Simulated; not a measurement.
# CdOs3: one candidate structure, part 3 of 4

Where does CdOs3 go from the start given, Ni3Sn (D0_19) type (P6_3/mmc, No. 194)?

DFT PBE, scalar-relativistic, plane waves, PAW. Earlier steps stand in the parts before.

## Step 4: Full relaxation (candidate A)

input.yaml reads:

```yaml
crystal:
  lattice:
    - [5.6498400607, 0.0, 0.0]
    - [-2.8249200304, 4.8929050199, 0.0]
    - [0.0, 0.0, 4.4706522043]
  atoms:
    - { symbol: Cd, position: [0.3333333333, 0.6666666667, 0.25] }
    - { symbol: Cd, position: [0.6666666667, 0.3333333333, 0.75] }
    - { symbol: Os, position: [0.8337158703, 0.6674317406, 0.25] }
    - { symbol: Os, position: [0.1662841297, 0.8337158703, 0.75] }
    - { symbol: Os, position: [0.3325682594, 0.1662841297, 0.25] }
    - { symbol: Os, position: [0.1662841297, 0.3325682594, 0.75] }
    - { symbol: Os, position: [0.8337158703, 0.1662841297, 0.25] }
    - { symbol: Os, position: [0.6674317406, 0.8337158703, 0.75] }
basis:
  ecutwfc: 420
kpoints:
  mp_grid: { grid: [12, 12, 8] }
hamiltonian:
  xc: pbe
scf:
  occupations: { method: gaussian, width: 0.1 }
output:
  forces: true
  stress: true
  eigenvalues: true
  write_density: true
  write_potential: true
  elf: true
  volumetric_format: npy
relax:
  adjacent_minimum: "off"
  f_tol: 0.01
  max_steps: 80
  cell: { stress_tol: 0.05 }
```

On the command line:

```bash
$ dft run input.yaml --threads 1 --pin off --max-ram 2560MiB --backend cpu --events-out ev --progress --plain --runs-dir out
```

The program printed:

```text
Warning: RAYON_NUM_THREADS=1 ignored (pool sized by the plan → 1); use --threads N
Engine: dft, x86_64-unknown-linux-gnu
Pseudopotentials: kind: paw
Pseudopotential: Cd, paw, valence charge 20, recommended cutoff 420 eV (normal), Cd.paw
Pseudopotential: Os, paw, valence charge 16, recommended cutoff 420 eV (normal), Os.paw
Functional definition: PBE
  parameter kappa = 0.804
  parameter beta = 0.06672455060314922
  exchange = pbe_x(kappa = kappa, mu = beta*pi^2/3)
  correlation = pbe_c(beta = beta)
Crystal: 8 atoms, lattice volume = 123.587 Å³
Basis set: ecut = 420 eV, 2379 PW (Γ), exchange–correlation on 80×80×60 points (8 copies of the dense FFT grid, shifted against one another)
Bands: 82, of which v1, the nominal top of the filled ones, is band 68 counted from 1 (67 counted from 0)
Symmetry: 24 space group operations
Space group: P63/mmc (ITA 194), of the structure as read, at distance tolerance 5.0e-5 Å
k-points: 95 of 1152
Non-local potential: Cd, projectors of the file, l = 0: 3, l = 1: 2, l = 2: 2, l = 3: 1
Non-local potential: Os, projectors of the file, l = 0: 3, l = 1: 2, l = 2: 2, l = 3: 1
PAW form: soft (Blöchl's): semilocal exchange-correlation on the pseudo side does not see the compensation charge
PAW one-centre angular grid: Cd, 590 points (default); XC on 64 Gauss nodes
PAW one-centre angular grid: Os, 590 points (default); XC on 64 Gauss nodes
Initial density: superposition of atomic densities (neutral atoms: chi_scale 0, normalization atom), corrected by the library's trained network
Initial wavefunctions: pseudopotential atomic-orbital guess
Functional: x = pbe(κ = 0.804, μ = 0.2195149727645171), c = pbe(β = 0.06672455060314922)
SCF iter   1: F=—  HF=-84809.816882 eV  |F-HF|=—  |Δ(HF+E_count)|=         —  Δρ=1.01e-2  dr2=5.81e-2  ethr=1.77e-3  ⟨swp⟩=5.2  Hψ=24298  notcnv=0  defer=65
preconditioner: auto → Kerker (q_TF=auto, 2.772 Å⁻¹)  [metal: Δε(μ)=0.011 eV  Ē_g=7.647 eV  σ=0.100 eV  W_gap=0.06  n_scr=44 (ndim 8)  ℏωp=28.3 eV  f_vac=0.000  D(μ)=7.42/eV (n_scr^D=70)]
SCF iter   2: F=—  HF=-84809.816648 eV  |F-HF|=—  |Δ(HF+E_count)|=   2.34e-4  Δρ=5.25e-3  dr2=1.73e-2  ethr=4.27e-5  ⟨swp⟩=1.8  Hψ=9472  notcnv=0  defer=79
SCF iter   3: F=—  HF=-84809.816958 eV  |F-HF|=—  |Δ(HF+E_count)|=   3.09e-4  Δρ=7.24e-4  dr2=4.33e-4  ethr=1.27e-5  ⟨swp⟩=2.0  Hψ=9553  notcnv=0  defer=79
SCF iter   4: F=—  HF=-84809.816979 eV  |F-HF|=—  |Δ(HF+E_count)|=   2.15e-5  Δρ=1.12e-4  dr2=1.17e-5  ethr=3.18e-7  ⟨swp⟩=2.0  Hψ=9882  notcnv=0  defer=79
SCF iter   5: F=—  HF=-84809.817026 eV  |F-HF|=—  |Δ(HF+E_count)|=   4.64e-5  Δρ=3.26e-5  dr2=7.85e-7  ethr=8.59e-9  ⟨swp⟩=2.1  Hψ=11181  notcnv=0  defer=79
SCF iter   6: F=-84809.817026 eV  HF=-84809.817026 eV  |F-HF|=4.72e-8  |Δ(HF+E_count)|=   1.40e-8  Δρ=9.39e-6  dr2=7.77e-8  ethr=7.35e-11  ⟨swp⟩=11.7  Hψ=48153  notcnv=0
SCF 1 converged in 6 iterations: F = -84809.817026 eV  dr2 = 7.77e-8
relax step   1: F+E_penalty+E_count = -84809.81702567 eV  Δ(F+E_penalty+E_count) = +0.000e0 eV  max|allowed force component| = 1.241e-1 eV/Å  Δτ_max = 0.0000 Å  P = -0.118 GPa  Ω = 123.587 Å³  (6 SCF iters, dr2 threshold 1.00e-7 eV, accepted)
Crystal: 8 atoms, lattice volume = 123.421 Å³
Initial density: handed on by an earlier stage of this run
Initial wavefunctions: those handed on with the density
iter 1 solved again at ethr=2.77e-6 eV; its pass at ethr=3.10e-3 eV (dr2=3.76e-3 eV) is discarded
SCF iter   1: F=—  HF=-84809.818644 eV  |F-HF|=—  |Δ(HF+E_count)|=         —  Δρ=1.44e-3  dr2=3.53e-3  ethr=2.77e-6  ⟨swp⟩=2.4  Hψ=28698  notcnv=0
preconditioner: auto → Kerker (q_TF=auto, 2.773 Å⁻¹)  [metal: Δε(μ)=0.005 eV  Ē_g=7.654 eV  σ=0.100 eV  W_gap=0.03  n_scr=44 (ndim 8)  ℏωp=28.4 eV  f_vac=0.000  D(μ)=7.69/eV (n_scr^D=70)]
SCF iter   2: F=—  HF=-84809.818172 eV  |F-HF|=—  |Δ(HF+E_count)|=   4.72e-4  Δρ=8.34e-4  dr2=1.43e-3  ethr=2.60e-6  ⟨swp⟩=1.0  Hψ=7791  notcnv=0
SCF iter   3: F=—  HF=-84809.817818 eV  |F-HF|=—  |Δ(HF+E_count)|=   3.54e-4  Δρ=1.33e-4  dr2=4.99e-5  ethr=1.05e-6  ⟨swp⟩=2.0  Hψ=10160  notcnv=0
SCF iter   4: F=—  HF=-84809.817854 eV  |F-HF|=—  |Δ(HF+E_count)|=   3.55e-5  Δρ=5.16e-5  dr2=3.51e-6  ethr=3.67e-8  ⟨swp⟩=2.0  Hψ=11178  notcnv=0
iter 5 did not close the SCF: its close was put off for the readings that it lacked (scf_convergence_deferred on its scf_iter line)
SCF iter   5: F=-84809.817853 eV  HF=-84809.817853 eV  |F-HF|=6.66e-8  |Δ(HF+E_count)|=   5.06e-7  Δρ=1.49e-5  dr2=2.34e-7  ethr=2.58e-9  ⟨swp⟩=2.0  Hψ=10200  notcnv=0
SCF iter   6: F=-84809.817853 eV  HF=-84809.817853 eV  |F-HF|=1.55e-8  |Δ(HF+E_count)|=   2.67e-8  Δρ=3.27e-6  dr2=2.28e-8  ethr=1.72e-10  ⟨swp⟩=6.0  Hψ=41528  notcnv=0
SCF 2 converged in 6 iterations: F = -84809.817853 eV  dr2 = 2.28e-8
relax step   2: F+E_penalty+E_count = -84809.81785332 eV  Δ(F+E_penalty+E_count) = -8.277e-4 eV  max|allowed force component| = 1.036e-1 eV/Å  Δτ_max = 0.0131 Å  P = +0.093 GPa  Ω = 123.421 Å³  energy of the carried Pulay correction = +8.150e-5 eV  (6 SCF iters, dr2 threshold 8.00e-7 eV, accepted)
Crystal: 8 atoms, lattice volume = 123.486 Å³
iter 1 solved again at ethr=5.81e-7 eV; its pass at ethr=3.10e-3 eV (dr2=7.90e-4 eV) is discarded
SCF iter   1: F=—  HF=-84809.820110 eV  |F-HF|=—  |Δ(HF+E_count)|=         —  Δρ=6.62e-4  dr2=7.34e-4  ethr=5.81e-7  ⟨swp⟩=2.9  Hψ=29651  notcnv=0
preconditioner: auto → Kerker (q_TF=auto, 2.773 Å⁻¹)  [metal: Δε(μ)=0.005 eV  Ē_g=7.651 eV  σ=0.100 eV  W_gap=0.03  n_scr=44 (ndim 8)  ℏωp=28.4 eV  f_vac=0.000  D(μ)=7.81/eV (n_scr^D=70)]
SCF iter   2: F=—  HF=-84809.820020 eV  |F-HF|=—  |Δ(HF+E_count)|=   9.04e-5  Δρ=3.83e-4  dr2=2.98e-4  ethr=5.40e-7  ⟨swp⟩=1.0  Hψ=7792  notcnv=0
SCF iter   3: F=—  HF=-84809.819983 eV  |F-HF|=—  |Δ(HF+E_count)|=   3.71e-5  Δρ=6.05e-5  dr2=1.03e-5  ethr=2.19e-7  ⟨swp⟩=2.0  Hψ=10159  notcnv=0
SCF iter   4: F=—  HF=-84809.819980 eV  |F-HF|=—  |Δ(HF+E_count)|=   3.02e-6  Δρ=2.38e-5  dr2=7.39e-7  ethr=7.57e-9  ⟨swp⟩=2.0  Hψ=11177  notcnv=0
iter 5 did not close the SCF: its close was put off for the readings that it lacked (scf_convergence_deferred on its scf_iter line)
SCF iter   5: F=-84809.819980 eV  HF=-84809.819980 eV  |F-HF|=1.28e-8  |Δ(HF+E_count)|=   1.07e-7  Δρ=6.77e-6  dr2=4.72e-8  ethr=5.44e-10  ⟨swp⟩=2.0  Hψ=10223  notcnv=0
SCF iter   6: F=-84809.819980 eV  HF=-84809.819980 eV  |F-HF|=3.48e-9  |Δ(HF+E_count)|=   5.49e-9  Δρ=1.50e-6  dr2=4.99e-9  ethr=3.47e-11  ⟨swp⟩=5.6  Hψ=40432  notcnv=0
SCF 3 converged in 6 iterations: F = -84809.819980 eV  dr2 = 4.99e-9
relax step   3: F+E_penalty+E_count = -84809.81997972 eV  Δ(F+E_penalty+E_count) = -2.126e-3 eV  max|allowed force component| = 1.923e-3 eV/Å  Δτ_max = 0.0059 Å  P = -0.002 GPa  Ω = 123.486 Å³  energy of the carried Pulay correction = +4.974e-5 eV  (6 SCF iters, dr2 threshold 7.34e-7 eV, accepted)
Initial wavefunctions: pseudopotential atomic-orbital guess (no wavefunctions were taken with the density)
iter 1 solved again at ethr=2.65e-8 eV; its pass at ethr=3.10e-3 eV (dr2=3.60e-5 eV) is discarded
SCF iter   1: F=—  HF=-84809.819878 eV  |F-HF|=—  |Δ(HF+E_count)|=         —  Δρ=4.20e-6  dr2=7.87e-9  ethr=2.65e-8  ⟨swp⟩=3.1  Hψ=43355  notcnv=0
preconditioner: auto → Kerker (q_TF=auto, 2.773 Å⁻¹)  [metal: Δε(μ)=0.005 eV  Ē_g=7.650 eV  σ=0.100 eV  W_gap=0.03  n_scr=44 (ndim 8)  ℏωp=28.4 eV  f_vac=0.000  D(μ)=7.80/eV (n_scr^D=70)]
SCF iter   2: F=—  HF=-84809.819921 eV  |F-HF|=—  |Δ(HF+E_count)|=   4.35e-5  Δρ=1.97e-6  dr2=3.43e-9  ethr=5.79e-12  ⟨swp⟩=3.0  Hψ=15632  notcnv=0
SCF iter   3: F=—  HF=-84809.819921 eV  |F-HF|=—  |Δ(HF+E_count)|=  1.75e-10  Δρ=5.52e-7  dr2=6.42e-10  ethr=2.53e-12  ⟨swp⟩=2.3  Hψ=10608  notcnv=0
iter 4 did not close the SCF: its close was put off for the readings that it lacked (scf_convergence_deferred on its scf_iter line)
SCF iter   4: F=-84809.819921 eV  HF=-84809.819921 eV  |F-HF|=0.00e0  |Δ(HF+E_count)|=  1.46e-10  Δρ=1.70e-7  dr2=3.79e-11  ethr=1.00e-12  ⟨swp⟩=1.9  Hψ=8480  notcnv=0
iter 5 did not close the SCF: its close was put off for the readings that it lacked (scf_convergence_deferred on its scf_iter line)
SCF iter   5: F=-84809.819921 eV  HF=-84809.819921 eV  |F-HF|=2.91e-11  |Δ(HF+E_count)|=  1.46e-11  Δρ=3.72e-8  dr2=1.40e-12  ethr=1.00e-12  ⟨swp⟩=1.0  Hψ=7790  notcnv=0
iter 6 did not close the SCF: its close was put off for the readings that it lacked (scf_convergence_deferred on its scf_iter line)
SCF iter   6: F=-84809.819921 eV  HF=-84809.819921 eV  |F-HF|=1.46e-11  |Δ(HF+E_count)|=  2.91e-11  Δρ=8.39e-9  dr2=3.49e-14  ethr=1.00e-12  ⟨swp⟩=1.0  Hψ=7790  notcnv=0
iter 7 did not close the SCF: its close was put off for the readings that it lacked (scf_convergence_deferred on its scf_iter line)
SCF iter   7: F=-84809.819921 eV  HF=-84809.819921 eV  |F-HF|=4.37e-11  |Δ(HF+E_count)|=  4.37e-11  Δρ=2.16e-9  dr2=4.60e-15  ethr=1.00e-12  ⟨swp⟩=1.0  Hψ=7790  notcnv=0
SCF iter   8: F=-84809.819921 eV  HF=-84809.819921 eV  |F-HF|=1.46e-11  |Δ(HF+E_count)|=  4.37e-11  Δρ=4.30e-10  dr2=2.71e-16  ethr=1.00e-12  ⟨swp⟩=2.1  Hψ=18602  notcnv=0
SCF 4 converged in 8 iterations: F = -84809.819921 eV  dr2 = 2.71e-16
relax step   4: F+E_penalty+E_count = -84809.81992149 eV  Δ(F+E_penalty+E_count) = +5.824e-5 eV  max|allowed force component| = 1.937e-3 eV/Å  Δτ_max = 0.0000 Å  P = -0.002 GPa  Ω = 123.486 Å³  stress off target by 1.36e-2 GPa  SCF on the basis re-selected at this cell (its energy is not comparable with the rows above)  (8 SCF iters)
basis re-selected at this cell: Δ(F+E_penalty+E_count) = +5.824e-5 eV, ΔP = +0.001 GPa vs the last step (what re-selecting the basis moved, of the pressure what is left beyond the Pulay correction that the steps carried, after the strain that the cell walked since its last selection, with what the two solves' SCF thresholds leave and, on support functions, any second-order correction that the steps lacked; it is no measure of the basis error at this ecutwfc). This SCF's stress stands 1.36e-2 GPa from its target on what of the cell is left free (relax.cell.stress_tol is 5.00e-2 GPa) and its largest allowed force component is 1.94e-3 eV/Å (relax.f_tol is 1.00e-2 eV/Å): within both
SCF converged after 8 iterations
Free energy (F): -84809.819921 eV
Harris-Foulkes:  -84809.819921 eV  (|F-HF|=1.46e-11)
Internal energy: -84809.780911 eV  (E = F + TS)
E sigma→0 (E₀):  -84809.800416 eV
Entropy (-TS):   -0.039011 eV (-4.876 meV/atom)
Fermi energy:    22.659013 eV
--- Per-component energies (eV) ---
  E_band       = -1131.289470
  E_kinetic    = 4385.014964
  E_local      = -10227.237419  (includes V_loc(G=0)·N_el)
  E_nonlocal   = 49.889790
  E_hartree    = 4567.533393
  E_xc         = -1953.606983
  E_vxc        = -2147.525624  (∫ρ·V_xc dr)
  E_paw        = -62230.992666  (= ΣΔE_a)
  E_vpaw       = -2326.497455  (= ΣTr[D̂ρ^β])
  E_aug_tail   = -0.000512  (compensation charges beyond the density's cutoff)
  E_ewald      = -19400.381478
  E_smearing   = -0.039011  (= −TS)
  E_closure    = 0.000000  (closes the sum)
  Σ components = -84809.819921   (vs F -84809.819921, Δ=0.00e0)
--- Forces (eV/Å), atoms counted from 1 ---
  atom   1  Cd     0.00000000    -0.00000000     0.00000000
  atom   2  Cd    -0.00000000     0.00000000     0.00000000
  atom   3  Os     0.00000000    -0.00193655     0.00000000
  atom   4  Os     0.00167710    -0.00096827     0.00000000
  atom   5  Os     0.00167710     0.00096827     0.00000000
  atom   6  Os    -0.00000000     0.00193655     0.00000000
  atom   7  Os    -0.00167710     0.00096827     0.00000000
  atom   8  Os    -0.00167710    -0.00096827     0.00000000
  max |Σ_I F_I| component: 1.19e-17 eV/Å
--- Stress (GPa, compression-positive) ---
       -0.009244      -0.000000       0.000000
       -0.000000      -0.009244       0.000000
        0.000000       0.000000       0.013623
  P = ⅓ Tr σ = -0.0016 GPa (-0.016 kbar)
--- Band table (eV; the first three rows and the last of 95) ---
  k-point 0: bands = ["-80.1063", "-80.1062", "-63.5983", "-63.5583", "-63.5583", "-63.5491", "-63.5340", "-63.5340", "-41.1900", "-41.1893", "-41.1542", "-41.1542", "-41.1535", "-41.1535", "-23.3722", "-23.3458", "-23.2115", "-23.1791", "-23.1791", "-23.0579", "-23.0579", "-23.0515", "-23.0515", "-22.9083", "-22.9083", "-22.8900", "-22.8164", "-22.7878", "-22.7878", "-22.7410", "-22.7410", "-22.6802", "12.3485", "13.1751", "13.3178", "13.3178", "13.3648", "13.3648", "13.4079", "13.4240", "13.4240", "13.7978", "13.7978", "15.8966", "16.8443", "17.3704", "17.5789", "17.5789", "17.6219", "18.3192", "18.3192", "19.1409", "19.1409", "19.3881", "19.3881", "19.6331", "19.8954", "20.0464", "20.0464", "20.0816", "20.6671", "20.6671", "21.9041", "22.4598", "22.4598", "22.6544", "22.6544", "23.0677", "23.0677", "23.0739", "23.0739", "23.8796", "24.5191", "24.9995", "25.0504", "25.3627", "26.0764", "26.0764", "26.9718", "26.9718", "29.1896", "29.9922"]
  k-point 1: bands = ["-80.1063", "-80.1062", "-63.5965", "-63.5573", "-63.5573", "-63.5510", "-63.5349", "-63.5349", "-41.1899", "-41.1893", "-41.1542", "-41.1542", "-41.1536", "-41.1536", "-23.3654", "-23.3443", "-23.2029", "-23.2025", "-23.2025", "-23.0778", "-23.0778", "-23.0222", "-23.0222", "-22.8960", "-22.8960", "-22.8821", "-22.8346", "-22.7875", "-22.7875", "-22.7389", "-22.7389", "-22.6884", "12.5153", "13.1873", "13.2297", "13.2297", "13.3279", "13.3279", "13.4288", "13.5527", "13.5527", "13.7764", "13.7764", "15.7104", "17.1795", "17.2607", "17.4749", "17.7042", "17.7042", "18.3497", "18.3497", "18.9129", "18.9129", "19.1350", "19.1350", "19.2744", "19.7685", "20.6781", "20.6781", "20.7230", "20.7230", "20.9592", "21.3649", "22.4479", "22.4479", "22.4535", "22.4535", "22.9460", "22.9460", "23.1959", "23.1959", "23.6462", "24.4229", "24.8029", "24.9853", "25.3297", "25.8290", "25.8290", "26.8662", "26.8662", "29.7400", "29.9601"]
  k-point 2: bands = ["-80.1063", "-80.1063", "-63.5912", "-63.5564", "-63.5547", "-63.5547", "-63.5375", "-63.5375", "-41.1898", "-41.1893", "-41.1542", "-41.1542", "-41.1537", "-41.1537", "-23.3506", "-23.3406", "-23.2323", "-23.2323", "-23.1735", "-23.1322", "-23.1322", "-22.9585", "-22.9585", "-22.8855", "-22.8779", "-22.8779", "-22.8597", "-22.7853", "-22.7853", "-22.7370", "-22.7370", "-22.7114", "12.9770", "13.1237", "13.1237", "13.2256", "13.3367", "13.3367", "13.5002", "13.6550", "13.6550", "13.7241", "13.7241", "15.5069", "16.7265", "17.0088", "17.9813", "17.9813", "18.0981", "18.3928", "18.3928", "18.5217", "18.5217", "18.8795", "19.1143", "19.1143", "20.1687", "20.3795", "20.7614", "20.7614", "21.7222", "21.7222", "22.0076", "22.1573", "22.1573", "22.3576", "22.3576", "22.7939", "22.7939", "22.9820", "23.2149", "23.2149", "23.7025", "24.6965", "24.9447", "25.1013", "25.1998", "25.1998", "26.4885", "26.4885", "29.7988", "29.7988"]
  k-point 94: bands = ["-80.1063", "-80.1063", "-63.5604", "-63.5604", "-63.5595", "-63.5595", "-63.5461", "-63.5461", "-41.1895", "-41.1895", "-41.1538", "-41.1538", "-41.1538", "-41.1538", "-23.2126", "-23.2126", "-23.2030", "-23.2030", "-23.1930", "-23.1930", "-23.0264", "-23.0264", "-22.9688", "-22.9688", "-22.8782", "-22.8782", "-22.8498", "-22.8498", "-22.8029", "-22.8029", "-22.7616", "-22.7616", "13.4591", "13.4591", "13.4789", "13.4789", "13.6009", "13.6009", "13.6734", "13.6734", "13.7224", "13.7224", "16.3792", "16.3792", "16.4719", "16.4719", "17.2030", "17.2030", "18.2083", "18.2083", "18.6164", "18.6164", "18.6309", "18.6309", "19.1800", "19.1800", "19.2650", "19.2650", "19.9856", "19.9856", "20.6313", "20.6313", "21.0357", "21.0357", "21.8619", "21.8619", "22.1224", "22.1224", "22.8915", "22.8915", "23.0496", "23.0496", "23.3821", "23.3821", "24.0996", "24.0996", "24.2009", "24.2009", "28.7035", "28.7035", "29.5593", "29.5593"]
--- Relaxed structure (3 steps of the walk, 3 accepted, 1 SCFs on fresh bases) ---
  F+E_penalty+E_count = -84809.81992149 eV   max|allowed force component| = 1.937e-3 eV/Å   (the final SCF, on the basis selected at the relaxed cell)
  cell:  # Å, volume = 123.4859 Å³
    - [5.6502379714203315, 2.8869572140727418e-11, 0.0]
    - [-2.8251189857351675, 4.893249620663026, 0.0]
    - [0.0, 0.0, 4.466353888109425]
  atoms:
    - { symbol: Cd, position: [0.3333333333333332, 0.6666666666666666, 0.25] }
    - { symbol: Cd, position: [0.6666666666666667, 0.3333333333333333, 0.75] }
    - { symbol: Os, position: [0.8329770165887078, 0.6659540331774153, 0.25] }
    - { symbol: Os, position: [0.16702298341129224, 0.8329770165887077, 0.75] }
    - { symbol: Os, position: [0.3340459668225846, 0.1670229834112923, 0.25] }
    - { symbol: Os, position: [0.16702298341129226, 0.33404596682258453, 0.75] }
    - { symbol: Os, position: [0.8329770165887079, 0.1670229834112923, 0.25] }
    - { symbol: Os, position: [0.6659540331774155, 0.8329770165887078, 0.75] }
```

Run time: 2.4 min. Hardware: 1 thread of Intel Xeon 6975P-C (Granite Rapids), shared host; peak memory 0.9 GiB.

Relaxation path:

```
step  E - E(step 1) (eV/cell)  largest force component (eV/Å)  pressure (GPa)  volume (Å³)
   1                   0.0000                          0.1241           -0.12       123.59
   2                  -0.0008                          0.1036            0.09       123.42
   3                  -0.0030                          0.0019            0.00       123.49
   4                  -0.0029                          0.0019            0.00       123.49
```

Step 1 is the start. Step 4 repeats the geometry before it on a plane-wave basis chosen anew for that cell, so its energy need not be comparable with the rows above.

|  | before | after | change |
| --- | --- | --- | --- |
| a (Å) | 5.650 | 5.650 | 0.0 % |
| b (Å) | 5.650 | 5.650 | 0.0 % |
| c (Å) | 4.471 | 4.466 | -0.1 % |
| volume (Å³/atom) | 15.45 | 15.44 | -0.1 % |
| shortest distance (Å) | 2.765 | 2.763 | -0.1 % |
| space group (0.01 Å) | P6_3/mmc | P6_3/mmc | same |

The run keeps the 24 symmetry operations of the start, so it could not have lowered the symmetry.

Density in a lattice plane of the grid's cell (edges 5.65 and 5.65 Å, at 0.250 of the third edge), which holds Cd and Os.

Ten even steps from '0' (0.26 e/Å³) to '9' (23.59 e/Å³):
```
000000000000000000000000
000000000000000000000000
000000000000000000000000
000000001111000000000110
000000024542000000012221
000000268852000000123321
000001489731000001233320
000002465310000001232210
000001221000000001111000
000000000000000000000000
000000000000000000000000
000000000000000000000000
000000000000000000000000
000000000111000000000110
000000012221000000012221
000000123321000000123321
000001233320000001233320
000001232210000001232210
000001111000000001111000
000000000000000000000000
```
Columns run along the first of these edges and rows up along the second, over one cell in 24 and 20 even steps from the bottom left corner. Atoms in the plane (fractional): Cd at (0.33, 0.67), Os at (0.83, 0.67), Os at (0.33, 0.17), Os at (0.83, 0.17).

ELF in the same plane.

Ten even steps from ' ' (0.18) to '@' (0.88):
```
::::::....................................::::::
....::..........              ........::::......
............      ......      ............::--::
--........    ..::------..    ........::++****++
==......    ::==******==::    ......==**######**
--....    ::==##@@@@**==..    ....==****--==****
::..    ..--**@@@@%%++::    ....--****==::++##++
....    ::==**####++--..  ......==****++****++::
....    ::--====--::    ......::==**####**==::..
::..    ....::....    ..::::::::::--==----::::::
....                ..::::----::........::----::
......          ........::----::::..::----::::..
::................::----::::::::::::::::::::----
--............--++****++--....::::....--++****++
==..........==**##**##**==....::....==******##**
--........==****--==****--::--::::==****--==****
....::..--**##==::++##++::----::--****==::++##++
..::::..==####****##++::::--::::==**##****##++::
::::....==********==::..::--::..==**##****==::..
--::....::--==--::....::::::....::--==--::....::
```
Columns run along the first of these edges and rows up along the second, over one cell in 24 and 20 even steps from the bottom left corner. Atoms in the plane (fractional): Cd at (0.33, 0.67), Os at (0.83, 0.67), Os at (0.33, 0.17), Os at (0.83, 0.17).

Both are smooth fields of the valence electrons: close to the nuclei they are not physical.

Maxima of ELF outside the ion cores: 0.46 on the Os–Os line, 1.4 Å from Os.

[end of part 3 of 4]
